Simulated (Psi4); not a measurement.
**AlI (iodoaluminum): MP2/def2-QZVPD (density fitting, core potential, density fitting for correlation, sweep point 6)**

Aim: the vertical ionisation energy of AlI (iodoaluminum) at MP2/def2-QZVPD (density fitting, core potential, density fitting for correlation, sweep point 6), from 2 runs. 

Program for the calculation: Psi4 1.11.

### 1 The molecule

AlI: 2 atoms, total charge 0, spin state singlet. SMILES: `[Al][I]`. Geometry: the measured bond length.

Bond lengths: Al1–I2 2.537 Å.

### 2 The energy at MP2/def2-QZVPD (density fitting, core potential, density fitting for correlation, sweep point 6)

run.py

```python
import psi4

psi4.set_memory('1600 MB')
psi4.set_num_threads(1)
psi4.core.set_output_file('ali.out', False)

molecule = psi4.geometry("""
0 1
Al     0.000000     0.000000     0.000000
I      0.000000     0.000000     2.537102
symmetry c1
""")

psi4.set_options({
    'reference': 'rhf',
    'puream': True,
    'scf_type': 'df',
    'num_frozen_docc': 9,
})

e_tot = psi4.energy('mp2/def2-QZVPD', molecule=molecule)
print(f'total energy {e_tot:.8f} hartree = {e_tot * 27.211386:.5f} eV')
for k, v in sorted(psi4.core.scalar_variables().items()):
    print(f'{k:45s} {v:18.10f}')
```

Command:

```sh
python run.py
```

ali.out:

```text
[...]
    !!!  WARNING: ECP capability is in beta. Please check occupations closely.  !!!
[...]
  Running in c1 symmetry.
[...]
  Nuclear repulsion =   67.787023725396139
[...]
  Multiplicity = 1
[...]
  Nalpha       = 19
  Nbeta        = 19
[...]
    Number of basis functions: 167
[...]
   @DF-RHF iter   1:  -538.10667163764606   -2.47163e+00   5.85896e-03 ADIIS/DIIS
[...]
   @DF-RHF iter  13:  -538.64525021554596   -1.12550e-11   5.48293e-09 DIIS
[...]
    Orbital Energies [Eh]
    ---------------------
    Doubly Occupied:
       1A    -58.527658     2A     -7.715990     3A     -5.565355
       4A     -5.563540     5A     -5.563540     6A     -4.936450
       7A     -3.244499     8A     -3.244383     9A     -3.244383
      10A     -2.260292    11A     -2.258947    12A     -2.258947
      13A     -2.256865    14A     -2.256865    15A     -0.877077
      16A     -0.481153    17A     -0.373127    18A     -0.373127
      19A     -0.317280
[...]
  @DF-RHF Final Energy:  -538.64525021554596
   => Energetics <=
    Nuclear Repulsion Energy =             67.7870237253961392
    One-Electron Energy =                -990.2255906987041953
    Two-Electron Energy =                 383.7933167577621134
    Total Energy =                       -538.6452502155459570
[...]
 Multipole Moments:
 ------------------------------------------------------------------------------------
     Multipole            Electronic (a.u.)      Nuclear  (a.u.)        Total (a.u.)
 ------------------------------------------------------------------------------------
 L = 1.  Multiply by 2.5417464519 to convert [e a0] to [Debye]
 Dipole X            :         -0.0000009            0.0000000           -0.0000009
 Dipole Y            :          0.0000003            0.0000000            0.0000003
 Dipole Z            :         29.6490398          -30.3836614           -0.7346216
 Magnitude           :                                                    0.7346216
[...]
```

On the terminal:

```text
total energy -539.36871565 hartree = -14676.97032 eV
CURRENT CORRELATION ENERGY                         -0.7234654387
CURRENT ENERGY                                   -539.3687156543
CURRENT REFERENCE ENERGY                         -538.6452502155
CUSTOM SCS-MP2 CORRELATION ENERGY                  -0.6481766980
CUSTOM SCS-MP2 TOTAL ENERGY                      -539.2934269136
DD SOLVATION ENERGY                                 0.0000000000
HF KINETIC ENERGY                                 355.6285948767
HF POTENTIAL ENERGY                              -894.2738450923
HF TOTAL ENERGY                                  -538.6452502155
HF VIRIAL RATIO                                     2.5146286265
MP2 CORRELATION ENERGY                             -0.7234654387
MP2 DOUBLES ENERGY                                 -0.7234654387
MP2 OPPOSITE-SPIN CORRELATION ENERGY               -0.4696402520
MP2 SAME-SPIN CORRELATION ENERGY                   -0.2538251867
MP2 SINGLES ENERGY                                 -0.0000000000
MP2 TOTAL ENERGY                                 -539.3687156543
NUCLEAR REPULSION ENERGY                           67.7870237254
ONE-ELECTRON ENERGY                              -990.2255906987
PCM POLARIZATION ENERGY                             0.0000000000
PE ENERGY                                           0.0000000000
SCF ITERATION ENERGY                             -538.6452502155
SCF ITERATIONS                                     13.0000000000
SCF TOTAL ENERGY                                 -538.6452502155
SCS-MP2 CORRELATION ENERGY                         -0.6481766980
SCS-MP2 TOTAL ENERGY                             -539.2934269136
TWO-ELECTRON ENERGY                               383.7933167578
```

Wall time 4.5 s (1 thread of Intel Xeon Platinum 8488C (Sapphire Rapids), shared host); peak memory 0.35 GiB.

### 3 The doublet cation at the same level

calc.py

```python
import psi4

psi4.set_memory('1600 MB')
psi4.set_num_threads(1)
psi4.core.set_output_file('ali.out', False)

mol = psi4.geometry("""
1 2
Al     0.000000     0.000000     0.000000
I      0.000000     0.000000     2.537102
symmetry c1
""")

options = {'basis': 'def2-QZVPD', 'reference': 'uhf', 'puream': True, 'scf_type': 'df', 'num_frozen_docc': 9, 'maxiter': 150}
psi4.set_options(options)

E = psi4.energy("mp2")
print(f'total energy {E:.8f} hartree = {E * 27.211386:.5f} eV')
```

Command:

```sh
python calc.py
```

ali.out:

```text
[...]
    !!!  WARNING: ECP capability is in beta. Please check occupations closely.  !!!
[...]
  Running in c1 symmetry.
[...]
  Nuclear repulsion =   67.787023725396139
[...]
  Multiplicity = 2
[...]
  Nalpha       = 19
  Nbeta        = 18
[...]
    Number of basis functions: 167
[...]
   @DF-UHF iter   1:  -537.87246858122512   -2.23743e+00   5.45974e-03 DIIS/ADIIS
[...]
   @DF-UHF iter  17:  -538.35488392614150   -6.25278e-12   4.39433e-09 DIIS
[...]
   @S^2 Observed:                7.829363716E-01
[...]
    Orbital Energies [Eh]
    ---------------------
    Alpha Occupied:
       1A    -58.819369     2A     -7.944181     3A     -5.800198
       4A     -5.787920     5A     -5.787920     6A     -5.225319
       7A     -3.534578     8A     -3.532384     9A     -3.532384
      10A     -2.493491    11A     -2.489235    12A     -2.489235
      13A     -2.478486    14A     -2.478486    15A     -1.103773
      16A     -0.727834    17A     -0.595841    18A     -0.580867
      19A     -0.580867
    Alpha Virtual:
      20A     -0.193129    21A     -0.193129    22A     -0.113294
      23A     -0.092003    24A     -0.056971    25A     -0.056971
[...]
  @DF-UHF Final Energy:  -538.35488392614150
   => Energetics <=
    Nuclear Repulsion Energy =             67.7870237253961392
    One-Electron Energy =                -981.0902295025022113
    Two-Electron Energy =                 374.9483218509645894
    Total Energy =                       -538.3548839261414969
  UHF NO Occupations:
  HONO-2 :   17  A 1.9994157
  HONO-1 :   18  A 1.9843027
[...]
 Multipole Moments:
 ------------------------------------------------------------------------------------
     Multipole            Electronic (a.u.)      Nuclear  (a.u.)        Total (a.u.)
 ------------------------------------------------------------------------------------
 L = 1.  Multiply by 2.5417464519 to convert [e a0] to [Debye]
 Dipole X            :         -0.0000006            0.0000000           -0.0000006
 Dipole Y            :         -0.0000009            0.0000000           -0.0000009
 Dipole Z            :         27.0672888          -30.3836614           -3.3163726
 Magnitude           :                                                    3.3163726
[...]
```

Standard output:

```text
total energy -539.04657664 hartree = -14668.20447 eV
```

Run time: 5.1 s. Hardware: 1 thread of Intel Xeon Platinum 8488C (Sapphire Rapids), shared host; peak memory 0.35 GiB.

### 4 What came out

Level: MP2/def2-QZVPD (density fitting, core potential, density fitting for correlation, sweep point 6), 9 core orbitals frozen.

| quantity | value |
| --- | --- |
| singlet AlI: total energy | -539.36872 Eh |
| singlet AlI: HOMO energy (Hartree–Fock orbitals) | -8.63 eV |
| singlet AlI: LUMO energy (Hartree–Fock orbitals) | 0.48 eV |
| singlet AlI: HOMO–LUMO gap (Hartree–Fock orbitals) | 9.11 eV |
| singlet AlI: correlation energy (9 core orbitals frozen) | -723.5 mEh |
| doublet cation: total energy | -539.04658 Eh |
| doublet cation: HOMO energy (Hartree–Fock orbitals) (highest over α and β) | -15.65 eV |
| doublet cation: LUMO energy (Hartree–Fock orbitals) (lowest over α and β) | -7.24 eV |
| doublet cation: correlation energy (9 core orbitals frozen) | -691.7 mEh |
| doublet cation: ⟨S²⟩ of the reference determinant | 0.783 |
| vertical ionisation energy (to the doublet cation) | 8.766 eV |

What this shows: The vertical ionisation energy comes to 8.77 eV (846 kJ/mol).
